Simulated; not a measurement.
# CdO (CsCl type): the cost of one run

Program: an electronic-structure code. Level of theory: DFT PBE, scalar-relativistic. These are calculated values, not measurements.

1 further run of the same task is left out (set aside as unsound or not needed).

### Step 1. The system as given

It takes space group Pm-3m (No. 221, cubic). The conventional cell has a = 2.933 Å, b = 2.933 Å, c = 2.933 Å, α = 90.00°, β = 90.00°, γ = 90.00°. Cd (site symmetry m-3m) is surrounded by 8 O at 2.54 Å. Around O (site symmetry m-3m) lie 8 Cd at 2.54 Å.

As a file:

```cif
data_structure
_symmetry_space_group_name_H-M 'P 1'
_symmetry_Int_Tables_number 1
_cell_length_a 2.9325
_cell_length_b 2.9325
_cell_length_c 2.9325
_cell_angle_alpha 90.000
_cell_angle_beta 90.000
_cell_angle_gamma 90.000
_cell_volume 25.22
loop_
_atom_site_label
_atom_site_type_symbol
_atom_site_fract_x
_atom_site_fract_y
_atom_site_fract_z
_atom_site_occupancy
Cd1 Cd 0.00000 0.00000 0.00000 1
O1 O 0.50000 0.50000 0.50000 1
```

Atoms are numbered in the order of the input: Cd1, O2.

### Step 2. The deformed structure

Space group Pm-3m before, R-3m after.

### Step 3. Full-potential LAPW

input.yaml

```yaml
crystal:
  lattice:
    - [2.9325338615, -0.0439880079, -0.0439880079]
    - [-0.0439880079, 2.9325338615, -0.0439880079]
    - [-0.0439880079, -0.0439880079, 2.9325338615]
  atoms:
    - { symbol: Cd, position: [0.0, 0.0, 0.0] }
    - { symbol: O, position: [0.5, 0.5, 0.5] }
kpoints:
  mp_grid: { grid: [13, 13, 13] }
scf:
  occupations: { method: fermi_dirac, width: 0.03 }
hamiltonian:
  xc: pbe
  pseudopotentials: { kind: all_electron, lapw: { basis_error: 0.00025 } }
output:
  forces: true
  stress: true
  eigenvalues: true
```

Started as:

```bash
$ dft run input.yaml --threads 1 --pin off --max-ram 2048MiB --backend cpu --events-out ev --progress --plain --runs-dir out
```

Q: Estimate wall time and peak memory on 1 thread of Arm Neoverse V1, shared host.

About 46 s, with a peak of 0.73 GiB.
